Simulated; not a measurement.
# HfTeS: one candidate structure

Aim: relax HfTeS from this start, LaSF type (P4/nmm, No. 129), and see where it ends.

Computed with an electronic-structure code (DFT PBE, scalar-relativistic, plane waves, PAW, unless a step's input says otherwise).

1 further run of the same task is left out (it didn't finish).

### Step 1. Starting point

The structure is tetragonal, space group P4/nmm (No. 129). Conventional cell: a = 4.512 Å, b = 4.512 Å, c = 7.785 Å, α = 90.00°, β = 90.00°, γ = 90.00°. Hf (site symmetry 4mm) is surrounded by 4 S at 2.88 Å and 5 Te at 3.25 to 3.33 Å. Around Te (site symmetry 4mm) lie 5 Hf at 3.25 to 3.33 Å. S (site symmetry -4m2) is surrounded by 4 Hf at 2.88 Å.

As a file:

```cif
data_structure
_symmetry_space_group_name_H-M 'P4/nmm:1'
_symmetry_Int_Tables_number 129
_cell_length_a 4.5124
_cell_length_b 4.5124
_cell_length_c 7.7851
_cell_angle_alpha 90.000
_cell_angle_beta 90.000
_cell_angle_gamma 90.000
_cell_volume 158.52
loop_
_atom_site_label
_atom_site_type_symbol
_atom_site_symmetry_multiplicity
_atom_site_Wyckoff_symbol
_atom_site_fract_x
_atom_site_fract_y
_atom_site_fract_z
_atom_site_occupancy
Hf1 Hf 2 c 0.50000 0.00000 0.23050 1
Te1 Te 2 c 0.50000 0.00000 0.64800 1
S1 S 2 a 0.00000 0.00000 0.00000 1
```

### Step 2. Probe: one point at the start

Input file input.yaml:

```yaml
crystal:
  lattice:
    - [4.5124162683, 0.0, 0.0]
    - [0.0, 4.5124162683, 0.0]
    - [0.0, 0.0, 7.7850853174]
  atoms:
    - { symbol: Hf, position: [0.5, 0.0, 0.2305] }
    - { symbol: Hf, position: [0.0, 0.5, 0.7695] }
    - { symbol: Te, position: [0.5, 0.0, 0.648] }
    - { symbol: Te, position: [0.0, 0.5, 0.352] }
    - { symbol: S, position: [0.0, 0.0, 0.0] }
    - { symbol: S, position: [0.5, 0.5, 0.0] }
basis:
  ecutwfc: 420
kpoints:
  mp_grid: { grid: [4, 4, 4] }
hamiltonian:
  xc: pbe
scf:
  occupations: { method: gaussian, width: 0.1 }
  lower_state_search: "off"
output:
  forces: true
  stress: true
  eigenvalues: true
```

The run is started by

```console
dft run input.yaml --threads 1 --pin off --max-ram 2560MiB --backend cpu --events-out ev --progress --plain --runs-dir out
```

Standard output, shortened:

```text
[...]
SCF converged after 7 iterations
Free energy (F): -47211.008160 eV
[...]
E sigma→0 (E₀):  -47211.008144 eV
Entropy (-TS):   -0.000033 eV (-0.006 meV/atom)
Fermi energy:    10.928614 eV
[...]
--- Forces (eV/Å), atoms counted from 1 ---
  atom   1  Hf     0.00000000     0.00000000    -2.16555340
  atom   2  Hf     0.00000000     0.00000000     2.16555340
  atom   3  Te     0.00000000     0.00000000    -1.06213634
  atom   4  Te     0.00000000     0.00000000     1.06213634
  atom   5  S      0.00000000     0.00000000     0.00000000
  atom   6  S      0.00000000     0.00000000    -0.00000000
[...]
--- Stress (GPa, compression-positive) ---
      -11.483006       0.000000       0.000000
        0.000000     -11.483006       0.000000
        0.000000       0.000000     -15.227600
  P = ⅓ Tr σ = -12.7312 GPa (-127.312 kbar)
--- Band table (eV; the first three rows and the last of 18) ---
[...]
```

Run time: 4.4 s. Hardware: 1 thread of Intel Xeon 6975P-C (Granite Rapids), shared host; peak memory 0.54 GiB.

From the probe: pressure -12.7 GPa, largest force 2.17 eV/Å, gap on this mesh 0.43 eV. Stress or forces are large, so a loose relaxation on a coarse mesh comes first.

### Step 3. Coarse relaxation

input.yaml: that of step 2 with these lines changed.

```diff
@@ -15,3 +15,3 @@
 kpoints:
-  mp_grid: { grid: [4, 4, 4] }
+  mp_grid: { grid: [4, 4, 2] }
 hamiltonian:
@@ -25 +25,6 @@
   eigenvalues: true
+relax:
+  adjacent_minimum: "off"
+  f_tol: 0.04
+  max_steps: 70
+  cell: { stress_tol: 0.4 }
```

The run is started by

```console
dft run input.yaml --threads 1 --pin off --max-ram 2560MiB --backend cpu --events-out ev --progress --plain --runs-dir out
```

Standard output:

```text
Warning: RAYON_NUM_THREADS=1 ignored (pool sized by the plan → 1); use --threads N
Engine: dft, x86_64-unknown-linux-gnu
Pseudopotentials: kind: paw
Pseudopotential: Hf, paw, valence charge 26, recommended cutoff 420 eV (normal), Hf.paw
Pseudopotential: Te, paw, valence charge 16, recommended cutoff 420 eV (normal), Te.paw
Pseudopotential: S, paw, valence charge 6, recommended cutoff 420 eV (normal), S.paw
Functional definition: PBE
  parameter kappa = 0.804
  parameter beta = 0.06672455060314922
  exchange = pbe_x(kappa = kappa, mu = beta*pi^2/3)
  correlation = pbe_c(beta = beta)
Crystal: 6 atoms, lattice volume = 158.519 Å³
Basis set: ecut = 420 eV, 3083 PW (Γ), exchange–correlation on 64×64×108 points (8 copies of the dense FFT grid, shifted against one another)
Bands: 58, of which v1, the nominal top of the filled ones, is band 48 counted from 1 (47 counted from 0)
Symmetry: 16 space group operations
Space group: P4/nmm (ITA 129), of the structure as read, at distance tolerance 5.4e-5 Å
k-points: 12 of 32
Non-local potential: Hf, projectors of the file, l = 0: 3, l = 1: 2, l = 2: 2, l = 3: 3
Non-local potential: Te, projectors of the file, l = 0: 2, l = 1: 2, l = 2: 2, l = 3: 2
Non-local potential: S, projectors of the file, l = 0: 2, l = 1: 2, l = 2: 2
PAW form: soft (Blöchl's): semilocal exchange-correlation on the pseudo side does not see the compensation charge
PAW one-centre angular grid: Hf, 590 points (default); XC on 64 Gauss nodes
PAW one-centre angular grid: Te, 590 points (default); XC on 64 Gauss nodes
PAW one-centre angular grid: S, 110 points (default); XC on 64 Gauss nodes
Initial density: superposition of atomic densities (neutral atoms: chi_scale 0, normalization atom), corrected by the library's trained network
Initial wavefunctions: pseudopotential atomic-orbital guess
Functional: x = pbe(κ = 0.804, μ = 0.2195149727645171), c = pbe(β = 0.06672455060314922)
SCF iter   1: F=—  HF=-47210.987123 eV  |F-HF|=—  |Δ(HF+E_count)|=         —  Δρ=3.89e-3  dr2=3.98e-2  ethr=1.77e-3  ⟨swp⟩=6.4  Hψ=2357  notcnv=0
preconditioner: auto → Resta (q_TF=auto, 2.510 Å⁻¹)  ε∞=5.3  [insulator: Δε(μ)=0.470 eV  Ē_g=11.061 eV  σ=0.100 eV  W_gap=1.00  n_scr=38 (ndim 8)  ℏωp=22.8 eV  f_vac=0.004  D(μ)=0.01/eV (n_scr^D=0)  ε∞_Penn≈5.3]
SCF iter   2: F=—  HF=-47210.989167 eV  |F-HF|=—  |Δ(HF+E_count)|=   2.04e-3  Δρ=2.12e-3  dr2=9.75e-3  ethr=4.14e-5  ⟨swp⟩=2.0  Hψ=942  notcnv=0
SCF iter   3: F=—  HF=-47210.991352 eV  |F-HF|=—  |Δ(HF+E_count)|=   2.19e-3  Δρ=3.73e-4  dr2=2.49e-4  ethr=1.02e-5  ⟨swp⟩=2.2  Hψ=901  notcnv=0
SCF iter   4: F=—  HF=-47210.991275 eV  |F-HF|=—  |Δ(HF+E_count)|=   7.65e-5  Δρ=2.04e-4  dr2=4.82e-5  ethr=2.59e-7  ⟨swp⟩=2.0  Hψ=1232  notcnv=0
SCF iter   5: F=—  HF=-47210.991521 eV  |F-HF|=—  |Δ(HF+E_count)|=   2.46e-4  Δρ=5.70e-5  dr2=5.66e-6  ethr=5.02e-8  ⟨swp⟩=2.0  Hψ=1007  notcnv=0
SCF iter   6: F=—  HF=-47210.991525 eV  |F-HF|=—  |Δ(HF+E_count)|=   3.95e-6  Δρ=1.06e-5  dr2=2.02e-7  ethr=5.90e-9  ⟨swp⟩=2.0  Hψ=831  notcnv=0
SCF iter   7: F=-47210.991526 eV  HF=-47210.991526 eV  |F-HF|=1.24e-8  |Δ(HF+E_count)|=   2.52e-7  Δρ=3.80e-6  dr2=2.16e-8  ethr=1.04e-10  ⟨swp⟩=9.0  Hψ=2932  notcnv=0
SCF 1 converged in 7 iterations: F = -47210.991526 eV  dr2 = 2.16e-8
relax step   1: F+E_penalty+E_count = -47210.99152558 eV  Δ(F+E_penalty+E_count) = +0.000e0 eV  max|allowed force component| = 2.207e0 eV/Å  Δτ_max = 0.0000 Å  P = -12.722 GPa  Ω = 158.519 Å³  (7 SCF iters, dr2 threshold 1.00e-7 eV, accepted)
Crystal: 6 atoms, lattice volume = 140.620 Å³
Basis set: ecut = 420 eV, 2745 PW (Γ), exchange–correlation on 64×64×108 points (8 copies of the dense FFT grid, shifted against one another)
Initial density: handed on by an earlier stage of this run
Initial wavefunctions: those handed on with the density
iter 1 solved again at ethr=1.23e-3 eV; its pass at ethr=3.10e-3 eV (dr2=1.18e0 eV) is discarded
SCF iter   1: F=—  HF=-47212.920051 eV  |F-HF|=—  |Δ(HF+E_count)|=         —  Δρ=2.02e-2  dr2=1.18e0  ethr=1.23e-3  ⟨swp⟩=1.0  Hψ=3200  notcnv=0
preconditioner: auto → Resta (q_TF=auto, 2.560 Å⁻¹)  ε∞=5.4  [insulator: Δε(μ)=0.178 eV  Ē_g=11.574 eV  σ=0.100 eV  W_gap=0.79  n_scr=38 (ndim 8)  ℏωp=24.3 eV  f_vac=0.000  D(μ)=0.54/eV (n_scr^D=0)  ε∞_Penn≈5.4]
SCF iter   2: F=—  HF=-47212.749373 eV  |F-HF|=—  |Δ(HF+E_count)|=   1.71e-1  Δρ=9.99e-3  dr2=2.68e-1  ethr=1.23e-3  ⟨swp⟩=2.8  Hψ=897  notcnv=0
SCF iter   3: F=—  HF=-47212.702941 eV  |F-HF|=—  |Δ(HF+E_count)|=   4.64e-2  Δρ=1.85e-3  dr2=9.04e-3  ethr=2.79e-4  ⟨swp⟩=2.8  Hψ=1037  notcnv=0  defer=19
SCF iter   4: F=—  HF=-47212.700671 eV  |F-HF|=—  |Δ(HF+E_count)|=   2.27e-3  Δρ=1.12e-3  dr2=1.31e-3  ethr=9.41e-6  ⟨swp⟩=2.0  Hψ=1311  notcnv=0  defer=20
SCF iter   5: F=—  HF=-47212.700083 eV  |F-HF|=—  |Δ(HF+E_count)|=   5.89e-4  Δρ=4.50e-4  dr2=2.32e-4  ethr=1.37e-6  ⟨swp⟩=2.1  Hψ=1053  notcnv=0  defer=20
SCF iter   6: F=—  HF=-47212.700375 eV  |F-HF|=—  |Δ(HF+E_count)|=   2.92e-4  Δρ=8.46e-5  dr2=1.25e-5  ethr=2.42e-7  ⟨swp⟩=2.0  Hψ=1026  notcnv=0  defer=20
SCF iter   7: F=—  HF=-47212.700382 eV  |F-HF|=—  |Δ(HF+E_count)|=   7.66e-6  Δρ=2.78e-5  dr2=1.36e-6  ethr=1.31e-8  ⟨swp⟩=2.0  Hψ=1008  notcnv=0  defer=20
SCF iter   8: F=-47212.700383 eV  HF=-47212.700383 eV  |F-HF|=7.13e-8  |Δ(HF+E_count)|=   8.92e-7  Δρ=8.40e-6  dr2=1.17e-7  ethr=6.25e-10  ⟨swp⟩=9.6  Hψ=3151  notcnv=0
SCF 2 converged in 8 iterations: F = -47212.700383 eV  dr2 = 1.17e-7
relax step   2: F+E_penalty+E_count = -47212.70038305 eV  Δ(F+E_penalty+E_count) = -1.709e0 eV  max|allowed force component| = 4.815e-1 eV/Å  Δτ_max = 0.1951 Å  P = -4.689 GPa  Ω = 140.620 Å³  energy of the carried Pulay correction = +2.365e-3 eV  (8 SCF iters, dr2 threshold 6.00e-7 eV, accepted)
Crystal: 6 atoms, lattice volume = 125.814 Å³
Basis set: ecut = 420 eV, 2433 PW (Γ), exchange–correlation on 64×64×108 points (8 copies of the dense FFT grid, shifted against one another)
iter 1 solved again at ethr=5.79e-4 eV; its pass at ethr=3.10e-3 eV (dr2=5.56e-1 eV) is discarded
SCF iter   1: F=—  HF=-47212.789234 eV  |F-HF|=—  |Δ(HF+E_count)|=         —  Δρ=1.45e-2  dr2=5.53e-1  ethr=5.79e-4  ⟨swp⟩=1.0  Hψ=2984  notcnv=0
preconditioner: auto → Resta (q_TF=auto, 2.608 Å⁻¹)  ε∞=5.7  [insulator: Δε(μ)=0.182 eV  Ē_g=11.790 eV  σ=0.100 eV  W_gap=0.61  n_scr=38 (ndim 8)  ℏωp=25.6 eV  f_vac=0.000  D(μ)=0.99/eV (n_scr^D=2)  ε∞_Penn≈5.7]
SCF iter   2: F=—  HF=-47212.695096 eV  |F-HF|=—  |Δ(HF+E_count)|=   9.41e-2  Δρ=7.91e-3  dr2=1.68e-1  ethr=5.76e-4  ⟨swp⟩=2.1  Hψ=840  notcnv=0
preconditioner: auto → Kerker (q_TF=auto, 2.608 Å⁻¹)  [metal: Δε(μ)=0.063 eV  Ē_g=11.761 eV  σ=0.100 eV  W_gap=0.33  n_scr=38 (ndim 8)  ℏωp=25.6 eV  f_vac=0.000  D(μ)=0.88/eV (n_scr^D=2)]
SCF iter   3: F=—  HF=-47212.656479 eV  |F-HF|=—  |Δ(HF+E_count)|=   3.86e-2  Δρ=1.36e-3  dr2=4.54e-3  ethr=1.75e-4  ⟨swp⟩=2.2  Hψ=977  notcnv=0
SCF iter   4: F=—  HF=-47212.653965 eV  |F-HF|=—  |Δ(HF+E_count)|=   2.51e-3  Δρ=8.99e-4  dr2=9.92e-4  ethr=4.73e-6  ⟨swp⟩=2.0  Hψ=1268  notcnv=0
SCF iter   5: F=—  HF=-47212.654075 eV  |F-HF|=—  |Δ(HF+E_count)|=   1.10e-4  Δρ=2.87e-4  dr2=1.22e-4  ethr=1.03e-6  ⟨swp⟩=2.1  Hψ=1080  notcnv=0
SCF iter   6: F=—  HF=-47212.654142 eV  |F-HF|=—  |Δ(HF+E_count)|=   6.71e-5  Δρ=7.48e-5  dr2=1.05e-5  ethr=1.27e-7  ⟨swp⟩=2.0  Hψ=1044  notcnv=0
SCF iter   7: F=—  HF=-47212.654145 eV  |F-HF|=—  |Δ(HF+E_count)|=   3.01e-6  Δρ=2.88e-5  dr2=1.55e-6  ethr=1.09e-8  ⟨swp⟩=2.0  Hψ=1236  notcnv=0
SCF iter   8: F=-47212.654145 eV  HF=-47212.654145 eV  |F-HF|=5.34e-8  |Δ(HF+E_count)|=   7.45e-8  Δρ=6.76e-6  dr2=1.07e-7  ethr=6.25e-10  ⟨swp⟩=6.1  Hψ=3028  notcnv=0
SCF 3 converged in 8 iterations: F = -47212.654145 eV  dr2 = 1.07e-7
relax step   3: F+E_penalty+E_count = -47212.65414453 eV  Δ(F+E_penalty+E_count) = +4.624e-2 eV  max|allowed force component| = 8.837e-1 eV/Å  Δτ_max = 0.1160 Å  P = +5.341 GPa  Ω = 125.814 Å³  energy of the carried Pulay correction = +4.546e-3 eV  (8 SCF iters, dr2 threshold 6.00e-7 eV, rejected (line search))
[... 14 lines left out ...]
relax step   4: F+E_penalty+E_count = -47212.84776178 eV  Δ(F+E_penalty+E_count) = -1.474e-1 eV  max|allowed force component| = 2.048e-1 eV/Å  Δτ_max = 0.0410 Å  P = -0.285 GPa  Ω = 133.375 Å³  energy of the carried Pulay correction = +3.404e-3 eV  (9 SCF iters, accepted)
[... 11 lines left out ...]
relax step   5: F+E_penalty+E_count = -47212.85248633 eV  Δ(F+E_penalty+E_count) = -4.725e-3 eV  max|allowed force component| = 7.012e-2 eV/Å  Δτ_max = 0.0188 Å  P = +0.033 GPa  Ω = 132.636 Å³  energy of the carried Pulay correction = +3.513e-3 eV  (6 SCF iters, dr2 threshold 6.00e-7 eV, accepted)
[... 9 lines left out ...]
relax step   6: F+E_penalty+E_count = -47212.85295342 eV  Δ(F+E_penalty+E_count) = -4.671e-4 eV  max|allowed force component| = 7.699e-3 eV/Å  Δτ_max = 0.0046 Å  P = +0.015 GPa  Ω = 132.749 Å³  energy of the carried Pulay correction = +3.497e-3 eV  (5 SCF iters, dr2 threshold 3.07e-7 eV, accepted)
Basis set: ecut = 420 eV, 2577 PW (Γ), exchange–correlation on 60×60×100 points (8 copies of the dense FFT grid, shifted against one another)
Initial wavefunctions: pseudopotential atomic-orbital guess (no wavefunctions were taken with the density)
iter 1 solved again at ethr=8.40e-8 eV; its pass at ethr=3.10e-3 eV (dr2=8.06e-5 eV) is discarded
SCF iter   1: F=—  HF=-47212.849535 eV  |F-HF|=—  |Δ(HF+E_count)|=         —  Δρ=1.31e-4  dr2=2.97e-6  ethr=8.40e-8  ⟨swp⟩=3.9  Hψ=4321  notcnv=0
preconditioner: auto → Resta (q_TF=auto, 2.585 Å⁻¹)  ε∞=5.6  [insulator: Δε(μ)=0.488 eV  Ē_g=11.631 eV  σ=0.100 eV  W_gap=1.00  n_scr=38 (ndim 8)  ℏωp=25.0 eV  f_vac=0.000  D(μ)=0.00/eV (n_scr^D=0)  ε∞_Penn≈5.6]
SCF iter   2: F=—  HF=-47212.849766 eV  |F-HF|=—  |Δ(HF+E_count)|=   2.31e-4  Δρ=9.24e-5  dr2=5.63e-6  ethr=3.09e-9  ⟨swp⟩=2.5  Hψ=1303  notcnv=0
SCF iter   3: F=—  HF=-47212.849766 eV  |F-HF|=—  |Δ(HF+E_count)|=   2.18e-7  Δρ=4.54e-5  dr2=7.43e-7  ethr=3.09e-9  ⟨swp⟩=2.0  Hψ=1270  notcnv=0
SCF iter   4: F=—  HF=-47212.849766 eV  |F-HF|=—  |Δ(HF+E_count)|=   4.38e-7  Δρ=1.85e-5  dr2=1.34e-7  ethr=7.74e-10  ⟨swp⟩=2.0  Hψ=1034  notcnv=0
SCF iter   5: F=—  HF=-47212.849767 eV  |F-HF|=—  |Δ(HF+E_count)|=   7.17e-8  Δρ=3.71e-6  dr2=4.64e-9  ethr=1.39e-10  ⟨swp⟩=2.0  Hψ=1126  notcnv=0
SCF iter   6: F=-47212.849767 eV  HF=-47212.849767 eV  |F-HF|=6.55e-11  |Δ(HF+E_count)|=   5.22e-9  Δρ=7.09e-7  dr2=2.94e-10  ethr=4.00e-12  ⟨swp⟩=5.0  Hψ=2464  notcnv=0
SCF 7 converged in 6 iterations: F = -47212.849767 eV  dr2 = 2.94e-10
relax step   7: F+E_penalty+E_count = -47212.84976657 eV  Δ(F+E_penalty+E_count) = +3.187e-3 eV  max|allowed force component| = 7.360e-3 eV/Å  Δτ_max = 0.0000 Å  P = +0.008 GPa  Ω = 132.749 Å³  stress off target by 1.42e-2 GPa  SCF on the basis re-selected at this cell (its energy is not comparable with the rows above)  (6 SCF iters)
basis re-selected at this cell: Δ(F+E_penalty+E_count) = +3.187e-3 eV, ΔP = -0.007 GPa vs the last step (what re-selecting the basis moved, of the pressure what is left beyond the Pulay correction that the steps carried, after the strain that the cell walked since its last selection, with what the two solves' SCF thresholds leave and, on support functions, any second-order correction that the steps lacked; it is no measure of the basis error at this ecutwfc). The dense FFT grid was sized anew with the basis: this SCF ran on 30×30×50 points, the steps before it on 32×32×54, so part of this shift can come from that change (see relax.cell in the input reference). This SCF's stress stands 1.42e-2 GPa from its target on what of the cell is left free (relax.cell.stress_tol is 4.00e-1 GPa) and its largest allowed force component is 7.36e-3 eV/Å (relax.f_tol is 4.00e-2 eV/Å): within both
SCF converged after 6 iterations
Free energy (F): -47212.849767 eV
Harris-Foulkes:  -47212.849767 eV  (|F-HF|=6.55e-11)
Internal energy: -47212.849753 eV  (E = F + TS)
E sigma→0 (E₀):  -47212.849760 eV
Entropy (-TS):   -0.000013 eV (-0.002 meV/atom)
Fermi energy:    14.162320 eV
--- Per-component energies (eV) ---
  E_band       = -568.005691
  E_kinetic    = 1418.889749
  E_local      = -14425.649918  (includes V_loc(G=0)·N_el)
  E_nonlocal   = -3052.935940
  E_hartree    = 7161.687669
  E_xc         = -1043.246391
  E_vxc        = -916.557131  (∫ρ·V_xc dr)
  E_paw        = -24377.025343  (= ΣΔE_a)
  E_vpaw       = 2084.870798  (= ΣTr[D̂ρ^β])
  E_aug_tail   = -0.000389  (compensation charges beyond the density's cutoff)
  E_ewald      = -12894.569190
  E_smearing   = -0.000013  (= −TS)
  E_closure    = 0.000000  (closes the sum)
  Σ components = -47212.849767   (vs F -47212.849767, Δ=0.00e0)
--- Forces (eV/Å), atoms counted from 1 ---
  atom   1  Hf     0.00000000     0.00000000    -0.00027426
  atom   2  Hf     0.00000000     0.00000000     0.00027426
  atom   3  Te     0.00000000     0.00000000    -0.00735997
  atom   4  Te     0.00000000     0.00000000     0.00735997
  atom   5  S      0.00000000     0.00000000     0.00000000
  atom   6  S      0.00000000     0.00000000     0.00000000
  max |Σ_I F_I| component: 1.47e-17 eV/Å
--- Stress (GPa, compression-positive) ---
        0.004911       0.000000       0.000000
        0.000000       0.004911       0.000000
        0.000000       0.000000       0.014199
  P = ⅓ Tr σ = 0.0080 GPa (0.080 kbar)
--- Band table (eV; the first three rows and the last of 12) ---
  k-point 0: bands = ["-49.1283", "-49.1277", "-22.6742", "-22.6687", "-22.6687", "-22.6676", "-22.6626", "-22.6593", "-22.6593", "-22.6561", "-22.6492", "-22.6482", "-17.7607", "-17.7607", "-17.7508", "-17.7508", "-17.7335", "-17.6994", "-0.7971", "0.7941", "0.8870", "0.8870", "0.8892", "0.8892", "0.8996", "0.9003", "0.9022", "0.9062", "0.9074", "0.9074", "0.9112", "0.9112", "0.9159", "1.9881", "2.0127", "3.3521", "8.3972", "8.3972", "8.5106", "9.6700", "10.7155", "10.9897", "10.9897", "12.1206", "12.1206", "12.6201", "13.9121", "13.9121", "14.4000", "14.5421", "14.7648", "15.2949", "15.5210", "16.5826", "16.5826", "17.7968", "18.3155", "18.4280"]
  k-point 1: bands = ["-49.1283", "-49.1278", "-22.6743", "-22.6687", "-22.6687", "-22.6676", "-22.6626", "-22.6593", "-22.6593", "-22.6561", "-22.6491", "-22.6482", "-17.7599", "-17.7599", "-17.7516", "-17.7516", "-17.7289", "-17.7039", "-0.7082", "0.7942", "0.8871", "0.8871", "0.8892", "0.8892", "0.9001", "0.9024", "0.9025", "0.9060", "0.9078", "0.9078", "0.9108", "0.9108", "0.9111", "1.5667", "1.9890", "3.9158", "7.9208", "8.3883", "8.3883", "9.6314", "10.7823", "10.7823", "11.4754", "12.0119", "12.7954", "12.7954", "13.5377", "13.5377", "14.4583", "14.8629", "15.0973", "15.2007", "16.2850", "16.7025", "16.7025", "16.9464", "17.7343", "17.7343"]
  k-point 2: bands = ["-49.1281", "-49.1277", "-22.6735", "-22.6688", "-22.6687", "-22.6670", "-22.6663", "-22.6605", "-22.6552", "-22.6543", "-22.6494", "-22.6492", "-17.7722", "-17.7669", "-17.7581", "-17.7511", "-17.7247", "-17.7023", "-0.4371", "0.7753", "0.8851", "0.8877", "0.8887", "0.8903", "0.9010", "0.9014", "0.9018", "0.9041", "0.9071", "0.9087", "0.9100", "0.9109", "0.9202", "1.5811", "2.2795", "3.3748", "7.9043", "8.7110", "8.7922", "9.3546", "10.7740", "10.9877", "11.1867", "11.3124", "11.7207", "12.5781", "12.5837", "13.0310", "14.9999", "15.1688", "15.5994", "15.6406", "15.7162", "17.0481", "17.2239", "17.3458", "17.9509", "18.2251"]
  k-point 11: bands = ["-49.1275", "-49.1275", "-22.6701", "-22.6701", "-22.6701", "-22.6701", "-22.6588", "-22.6588", "-22.6563", "-22.6563", "-22.6500", "-22.6500", "-17.7870", "-17.7870", "-17.7689", "-17.7689", "-17.7089", "-17.7089", "0.6650", "0.6650", "0.8883", "0.8883", "0.8971", "0.8971", "0.9009", "0.9009", "0.9020", "0.9020", "0.9068", "0.9068", "0.9087", "0.9087", "1.0266", "1.0266", "3.1312", "3.1312", "7.1456", "7.1456", "8.7063", "8.7063", "10.4610", "10.4610", "11.7492", "11.7492", "11.8850", "11.8850", "12.8071", "12.8071", "14.8472", "14.8472", "16.0442", "16.0442", "17.2124", "17.2124", "17.4294", "17.4294", "17.5754", "17.5754"]
--- Relaxed structure (6 steps of the walk, 5 accepted, 1 SCFs on fresh bases) ---
  F+E_penalty+E_count = -47212.84976657 eV   max|allowed force component| = 7.360e-3 eV/Å   (the final SCF, on the basis selected at the relaxed cell)
  cell:  # Å, volume = 132.7494 Å³
    - [4.262056263336376, -1.1240538538446841e-33, 0.0]
    - [1.284632975822496e-33, 4.262056263336376, 0.0]
    - [0.0, 0.0, 7.307929128176384]
  atoms:
    - { symbol: Hf, position: [0.5, 2.778690099325919e-38, 0.2091047922665502] }
    - { symbol: Hf, position: [4.5848386638909524e-36, 0.5, 0.7908952077334499] }
    - { symbol: Te, position: [0.5, -4.723773168857697e-37, 0.6253390663917391] }
    - { symbol: Te, position: [5.08500288176996e-36, 0.5, 0.37466093360826114] }
    - { symbol: S, position: [-1.5921894269148496e-35, 6.946725248319589e-37, -2.3089465837244626e-34] }
    - { symbol: S, position: [0.5, 0.5, 1.6492475598031877e-34] }
```

Wall time 28 s (1 thread of Intel Xeon 6975P-C (Granite Rapids), shared host); peak memory 0.53 GiB.

The steps of the relaxation:

| step | energy from step 1 (eV/cell) | largest force component (eV/Å) | pressure (GPa) | volume (Å³) |
| --- | --- | --- | --- | --- |
| 1 | 0.0000 | 2.2070 | -12.72 | 158.52 |
| 2 | -1.7089 | 0.4815 | -4.69 | 140.62 |
| 3 | -1.6626 | 0.8837 | 5.34 | 125.81 |
| 4 | -1.8562 | 0.2048 | -0.29 | 133.38 |
| 5 | -1.8610 | 0.0701 | 0.03 | 132.64 |
| 6 | -1.8614 | 0.0077 | 0.02 | 132.75 |
| 7 | -1.8582 | 0.0074 | 0.01 | 132.75 |

Step 1 is the start. Step 7 repeats the geometry before it on a plane-wave basis chosen anew for that cell, so its energy need not be comparable with the rows above. Step 3 was tried and not accepted.

|  | before | after | change |
| --- | --- | --- | --- |
| a (Å) | 4.512 | 4.262 | -5.5 % |
| b (Å) | 4.512 | 4.262 | -5.5 % |
| c (Å) | 7.785 | 7.308 | -6.1 % |
| volume (Å³/atom) | 26.42 | 22.12 | -16.3 % |
| shortest distance (Å) | 2.883 | 2.622 | -9.0 % |
| space group (0.01 Å) | P4/nmm | P4/nmm | same |

Forces and stress were held to the start's 16 operations: a distortion of lower symmetry was not tested.

(Continued in part 2 of 2.)
